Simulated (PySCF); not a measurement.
# C2H9GaSi: NMR shifts at several levels of theory, part 2 of 2

PySCF 2.14.0. Atoms count from 0. The steps go on from the part before.

**9. NMR shieldings: KT2/pcSseg-1**

What the job is given:

```
{"job": {"kind": "nmr", "xc": "KT2", "basis": "pcSseg-1", "pop": false}, "charge": 0, "multiplicity": 1}
C      2.302451    -0.350600    -0.042096
Ga     0.837613     0.946806     0.157912
C     -0.917201     0.601891    -0.679226
Si    -1.980499    -0.573173     0.323283
H      2.117490    -1.077431    -0.846544
H      2.417913    -0.911969     0.900961
H      3.262785     0.154603    -0.229401
H      1.023401     2.251507     1.023165
H     -1.469060     1.546148    -0.816719
H     -0.758418     0.143798    -1.670889
H     -2.217490    -0.035029     1.701397
H     -3.317111    -0.816660    -0.306608
H     -1.296035    -1.896875     0.474393
```

With the program's defaults for keys left out, this is: GIAO KT2/pcSseg-1 NMR shielding, non-relativistic, gas phase.

The program printed:

```text
coarse grid: 46440 points
cycle   1  E = -2307.6975556610  dE = -5.961e-01  |g| = 8.999e-01  |ddm| = 3.205e+00
cycle   2  E = -2307.4584130865  dE =  2.391e-01  |g| = 1.365e+00  |ddm| = 1.675e+00
cycle   3  E = -2307.8267604664  dE = -3.683e-01  |g| = 1.164e-01  |ddm| = 1.214e+00
cycle   4  E = -2307.8302321743  dE = -3.472e-03  |g| = 6.160e-02  |ddm| = 2.159e-01
cycle   5  E = -2307.8312437339  dE = -1.012e-03  |g| = 1.564e-02  |ddm| = 7.365e-02
cycle   6  E = -2307.8313164210  dE = -7.269e-05  |g| = 2.965e-03  |ddm| = 2.064e-02
cycle   7  E = -2307.8313189022  dE = -2.481e-06  |g| = 1.079e-03  |ddm| = 4.541e-03
final grid: 95984 points
cycle   8  E = -2307.8312918478  dE =  3.978e-07  |g| = 1.706e-03  |ddm| = 2.773e-03
cycle   9  E = -2307.8312904103  dE =  1.437e-06  |g| = 2.872e-03  |ddm| = 4.058e-03
cycle  10  E = -2307.8312925726  dE = -2.162e-06  |g| = 2.073e-04  |ddm| = 2.672e-03
cycle  11  E = -2307.8312925830  dE = -1.046e-08  |g| = 3.532e-05  |ddm| = 2.168e-04
cycle  12  E = -2307.8312925834  dE = -4.252e-10  |g| = 6.386e-06  |ddm| = 5.395e-05
converged SCF energy = -2307.8312925834

GIAO shielding tensors (ppm)
atom      isotropic    diamagn.    paramagn.     s11        s22        s33       span
  0 C      180.393     253.962     -73.569    159.464    187.143    194.572     35.108
  1 Ga    1005.059    2643.602   -1638.543    738.599    986.715   1289.863    551.264
  2 C      179.976     257.880     -77.904    156.992    180.374    202.562     45.570
  3 Si     443.064     881.977    -438.913    414.901    425.548    488.743     73.842
  4 H       30.647      31.663      -1.016     26.142     29.146     36.652     10.510
  5 H       31.030      30.241       0.789     27.055     28.023     38.012     10.958
  6 H       30.713      28.327       2.386     26.443     27.609     38.088     11.645
  7 H       24.581      28.611      -4.030     19.444     20.555     33.745     14.302
  8 H       30.477      30.508      -0.031     25.665     28.069     37.698     12.033
  9 H       30.763      32.094      -1.331     26.413     28.578     37.299     10.886
 10 H       27.176      28.839      -1.663     23.730     25.566     32.232      8.502
 11 H       26.871      27.859      -0.987     23.585     24.350     32.680      9.095
 12 H       27.171      29.515      -2.344     23.455     26.322     31.736      8.281
```

Run time: 25 s. Hardware: 1 thread of Intel Xeon Platinum 8175M at 2.50GHz, shared host; peak memory 0.77 GiB.

This run: δ C2 3.2, C0 2.8, Ga1 709, Si3 -82.0, H7 6.60, H10 4.11 ppm (means over like atoms).

**10. Nuclear shieldings: KT3/pcSseg-1**

The job, as its differences from that of step 9:

```diff
@@ -1,2 +1,2 @@
-{"job": {"kind": "nmr", "xc": "KT2", "basis": "pcSseg-1", "pop": false}, "charge": 0, "multiplicity": 1}
+{"job": {"kind": "nmr", "xc": "KT3", "basis": "pcSseg-1", "pop": false}, "charge": 0, "multiplicity": 1}
 C      2.302451    -0.350600    -0.042096
```

With the program's defaults for keys left out, this is: GIAO KT3/pcSseg-1 NMR shielding, non-relativistic, gas phase.

The program printed:

```text
coarse grid: 46440 points
cycle   1  E = -2306.8662351978  dE = -6.231e-01  |g| = 8.618e-01  |ddm| = 3.233e+00
cycle   2  E = -2306.6451959918  dE =  2.210e-01  |g| = 1.288e+00  |ddm| = 1.738e+00
cycle   3  E = -2306.9955052225  dE = -3.503e-01  |g| = 1.093e-01  |ddm| = 1.234e+00
cycle   4  E = -2306.9985634896  dE = -3.058e-03  |g| = 5.412e-02  |ddm| = 2.022e-01
cycle   5  E = -2306.9993785064  dE = -8.150e-04  |g| = 1.551e-02  |ddm| = 7.036e-02
cycle   6  E = -2306.9994472091  dE = -6.870e-05  |g| = 2.443e-03  |ddm| = 1.902e-02
cycle   7  E = -2306.9994489758  dE = -1.767e-06  |g| = 1.010e-03  |ddm| = 4.292e-03
final grid: 95984 points
cycle   8  E = -2306.9994264310  dE =  2.578e-07  |g| = 1.476e-03  |ddm| = 2.826e-03
cycle   9  E = -2306.9994254636  dE =  9.675e-07  |g| = 2.401e-03  |ddm| = 3.679e-03
cycle  10  E = -2306.9994269825  dE = -1.519e-06  |g| = 1.978e-04  |ddm| = 2.342e-03
cycle  11  E = -2306.9994269929  dE = -1.036e-08  |g| = 3.136e-05  |ddm| = 2.296e-04
cycle  12  E = -2306.9994269932  dE = -3.151e-10  |g| = 5.407e-06  |ddm| = 4.296e-05
converged SCF energy = -2306.9994269932

GIAO shielding tensors (ppm)
atom      isotropic    diamagn.    paramagn.     s11        s22        s33       span
  0 C      181.274     253.074     -71.800    164.118    186.216    193.487     29.369
  1 Ga    1066.689    2643.456   -1576.767    835.145   1071.768   1293.155    458.009
  2 C      181.575     257.381     -75.806    162.607    180.725    201.393     38.786
  3 Si     442.250     881.274    -439.024    414.719    424.225    487.807     73.088
  4 H       30.928      31.823      -0.896     26.468     29.403     36.912     10.444
  5 H       31.227      30.451       0.776     27.316     28.289     38.075     10.758
  6 H       30.967      28.503       2.464     26.756     27.865     38.282     11.526
  7 H       25.187      28.964      -3.777     20.004     20.992     34.565     14.561
  8 H       30.818      30.688       0.130     26.075     28.315     38.063     11.988
  9 H       31.086      32.310      -1.224     26.796     28.839     37.623     10.826
 10 H       27.484      29.149      -1.665     24.099     25.892     32.460      8.361
 11 H       27.167      28.130      -0.963     23.922     24.674     32.906      8.984
 12 H       27.487      29.874      -2.387     23.830     26.644     31.986      8.155
```

It took 25 s on 1 thread of Intel Xeon Platinum 8175M at 2.50GHz, shared host; peak memory 0.77 GiB.

In short: δ C0 1.0, C2 0.7, Ga1 635, Si3 -76.7, H7 6.13, H10 3.94 ppm (means over like atoms).

**11. NMR shieldings: B97-D/pcSseg-1**

The job, as its differences from that of step 10:

```diff
@@ -1,2 +1,2 @@
-{"job": {"kind": "nmr", "xc": "KT3", "basis": "pcSseg-1", "pop": false}, "charge": 0, "multiplicity": 1}
+{"job": {"kind": "nmr", "xc": "B97-D", "basis": "pcSseg-1", "pop": false}, "charge": 0, "multiplicity": 1}
 C      2.302451    -0.350600    -0.042096
```

With the program's defaults for keys left out, this is: GIAO B97-D/pcSseg-1 NMR shielding, non-relativistic, gas phase.

The program printed:

```text
coarse grid: 46440 points
cycle   1  E = -2296.4783065218  dE = -6.080e-01  |g| = 1.071e+00  |ddm| = 3.254e+00
cycle   2  E = -2296.1920610874  dE =  2.862e-01  |g| = 1.582e+00  |ddm| = 1.828e+00
cycle   3  E = -2296.6317845517  dE = -4.397e-01  |g| = 1.442e-01  |ddm| = 1.348e+00
cycle   4  E = -2296.6368316647  dE = -5.047e-03  |g| = 7.543e-02  |ddm| = 2.485e-01
cycle   5  E = -2296.6382417139  dE = -1.410e-03  |g| = 1.836e-02  |ddm| = 8.657e-02
cycle   6  E = -2296.6383343594  dE = -9.265e-05  |g| = 4.267e-03  |ddm| = 2.293e-02
cycle   7  E = -2296.6383387317  dE = -4.372e-06  |g| = 1.707e-03  |ddm| = 5.629e-03
final grid: 95984 points
cycle   8  E = -2296.6383517283  dE =  1.200e-06  |g| = 2.804e-03  |ddm| = 4.374e-03
cycle   9  E = -2296.6383470432  dE =  4.685e-06  |g| = 4.995e-03  |ddm| = 7.080e-03
cycle  10  E = -2296.6383537911  dE = -6.748e-06  |g| = 3.281e-04  |ddm| = 4.681e-03
cycle  11  E = -2296.6383538165  dE = -2.542e-08  |g| = 5.658e-05  |ddm| = 3.201e-04
cycle  12  E = -2296.6383538176  dE = -1.120e-09  |g| = 9.348e-06  |ddm| = 8.875e-05
cycle  13  E = -2296.6383538176  dE = -5.912e-12  |g| = 3.476e-06  |ddm| = 1.038e-05
converged SCF energy = -2296.6383538176

GIAO shielding tensors (ppm)
atom      isotropic    diamagn.    paramagn.     s11        s22        s33       span
  0 C      176.295     252.446     -76.151    157.162    182.058    189.664     32.503
  1 Ga     969.564    2641.386   -1671.822    695.767    964.457   1248.469    552.703
  2 C      176.080     256.617     -80.537    154.013    176.169    198.058     44.045
  3 Si     424.965     879.959    -454.995    396.972    406.804    471.118     74.146
  4 H       30.899      31.714      -0.814     26.561     29.481     36.656     10.096
  5 H       31.223      30.343       0.879     27.418     28.335     37.914     10.496
  6 H       30.944      28.444       2.500     26.821     27.943     38.068     11.247
  7 H       24.894      28.907      -4.012     19.695     20.840     34.148     14.453
  8 H       30.808      30.492       0.316     26.221     28.445     37.758     11.538
  9 H       31.082      32.146      -1.064     26.927     28.976     37.343     10.416
 10 H       27.520      29.196      -1.676     24.153     25.943     32.464      8.311
 11 H       27.212      28.137      -0.925     23.998     24.742     32.896      8.898
 12 H       27.515      29.919      -2.403     23.884     26.693     31.970      8.086
```

Run time: 26 s. Hardware: 1 thread of Intel Xeon Platinum 8175M at 2.50GHz, shared host; peak memory 0.77 GiB.

In short: δ C2 3.1, C0 2.9, Ga1 702, Si3 -77.7, H7 6.52, H10 3.99 ppm (means over like atoms).

**12. Shielding tensors: B3LYP/pcSseg-1**

The job, as its differences from that of step 11:

```diff
@@ -1,2 +1,2 @@
-{"job": {"kind": "nmr", "xc": "B97-D", "basis": "pcSseg-1", "pop": false}, "charge": 0, "multiplicity": 1}
+{"job": {"kind": "nmr", "xc": "B3LYP", "basis": "pcSseg-1", "pop": false}, "charge": 0, "multiplicity": 1}
 C      2.302451    -0.350600    -0.042096
```

Level: GIAO B3LYP/pcSseg-1 NMR shielding, non-relativistic, gas phase.

The program printed:

```text
coarse grid: 46440 points
cycle   1  E = -2295.6926470628  dE = -6.169e-01  |g| = 1.136e+00  |ddm| = 3.201e+00
cycle   2  E = -2295.5650350552  dE =  1.276e-01  |g| = 1.420e+00  |ddm| = 1.385e+00
cycle   3  E = -2295.8302643063  dE = -2.652e-01  |g| = 9.029e-02  |ddm| = 9.243e-01
cycle   4  E = -2295.8317728495  dE = -1.509e-03  |g| = 3.803e-02  |ddm| = 1.180e-01
cycle   5  E = -2295.8321410818  dE = -3.682e-04  |g| = 8.302e-03  |ddm| = 4.065e-02
cycle   6  E = -2295.8321577693  dE = -1.669e-05  |g| = 1.535e-03  |ddm| = 8.375e-03
cycle   7  E = -2295.8321583467  dE = -5.774e-07  |g| = 5.297e-04  |ddm| = 1.996e-03
final grid: 95984 points
cycle   8  E = -2295.8321404687  dE =  2.845e-08  |g| = 7.580e-04  |ddm| = 1.648e-03
cycle   9  E = -2295.8321403106  dE =  1.580e-07  |g| = 1.085e-03  |ddm| = 1.524e-03
cycle  10  E = -2295.8321406179  dE = -3.072e-07  |g| = 5.461e-05  |ddm| = 9.018e-04
cycle  11  E = -2295.8321406186  dE = -6.985e-10  |g| = 1.004e-05  |ddm| = 5.361e-05
converged SCF energy = -2295.8321406186

GIAO shielding tensors (ppm)
atom      isotropic    diamagn.    paramagn.     s11        s22        s33       span
  0 C      177.670     251.918     -74.248    158.076    183.572    191.360     33.284
  1 Ga     992.187    2638.779   -1646.592    721.440    983.171   1271.949    550.509
  2 C      177.142     256.415     -79.273    154.657    177.562    199.207     44.550
  3 Si     417.362     878.854    -461.492    388.556    399.046    464.483     75.927
  4 H       30.919      31.551      -0.632     26.398     29.458     36.900     10.501
  5 H       31.275      30.235       1.040     27.355     28.261     38.210     10.854
  6 H       30.979      28.457       2.522     26.708     27.876     38.354     11.646
  7 H       25.028      28.859      -3.831     19.845     20.837     34.401     14.556
  8 H       30.889      30.519       0.370     26.225     28.392     38.049     11.824
  9 H       31.164      32.094      -0.929     26.931     28.928     37.634     10.704
 10 H       27.505      29.012      -1.507     24.067     25.903     32.545      8.478
 11 H       27.210      27.990      -0.780     23.918     24.718     32.994      9.076
 12 H       27.497      29.683      -2.185     23.786     26.667     32.039      8.253
```

It took 16 s on 1 thread of Intel Xeon Platinum 8175M at 2.50GHz, shared host; peak memory 0.9 GiB.

This run: δ C2 2.1, C0 1.6, Ga1 699, Si3 -79.5, H7 6.36, H10 3.98 ppm (means over like atoms).

**13. Run by run: NMR shifts**

Shifts (ppm) of some atoms, chosen among heavy atoms and hydrogens apart, means over like atoms, with basis size and wall time:

```csv
run,C0,C2,H7,H10,H8,Ga1,Si3,functions,time
HF/pcSseg-1,-4.4,-7.4,5.36,3.80,-0.24,539,-66.0,144,9.4 s
LDA/pcSseg-1,4.4,5.7,7.10,4.30,0.73,814,-91.6,144,22 s
PBE/pcSseg-1,2.7,3.1,6.64,4.14,0.54,725,-83.7,144,26 s
BLYP/pcSseg-1,3.5,5.3,6.69,4.04,0.55,740,-84.1,144,26 s
BP86/pcSseg-1,3.4,3.8,6.72,4.14,0.57,736,-82.3,144,26 s
OPBE/pcSseg-1,0.2,-1.8,6.14,4.09,0.33,623,-75.1,144,25 s
KT2/pcSseg-1,2.8,3.2,6.60,4.11,0.56,709,-82.0,144,25 s
KT3/pcSseg-1,1.0,0.7,6.13,3.94,0.37,635,-76.7,144,25 s
B97-D/pcSseg-1,2.9,3.1,6.52,3.99,0.46,702,-77.7,144,26 s
B3LYP/pcSseg-1,1.6,2.1,6.36,3.98,0.36,699,-79.5,144,16 s
```

**14. Outcome**

What follows sums up all 2 parts.

```
                                                            quantity                        value
                                                         point group                           C1
                                rotational constants (main isotopes)         7.21, 1.64, 1.48 GHz
                                13C shifts against TMS (HF/pcSseg-1)               -4.4, -7.4 ppm
1H shifts against TMS (HF/pcSseg-1, means over atoms taken as alike)  5.36, 3.80, 0.06, -0.24 ppm
                             71Ga shifts against GaH4- (HF/pcSseg-1)                      539 ppm
                               29Si shifts against TMS (HF/pcSseg-1)                    -66.0 ppm
                                           range of the shift of Ga1               539 to 814 ppm
```

Single values in the summary come from the first sound run of each kind (HF/pcSseg-1), which need not be the best level. The start of the PBE0/def2-SVP relaxation was shaken at random by about 0.01 Å, so part of the energy gained, and of the first lengths quoted, undoes that. Over 14 steps the energy fell by 0.248 eV; of the close pairs, C0–Ga1 changed most, 2.065 to 1.967 Å. No frequency check was run at this level, so the end point may be a saddle. At HF/pcSseg-1: The largest span, 336 ppm, is at Ga1, where the paramagnetic term is -1337 ppm. Across the 10 runs the shift of Ga1 moves most, between 539 (HF/pcSseg-1) and 814 ppm (LDA/pcSseg-1). Spin-orbit coupling is left out, which matters for shieldings and couplings at and beside the heavy atoms.
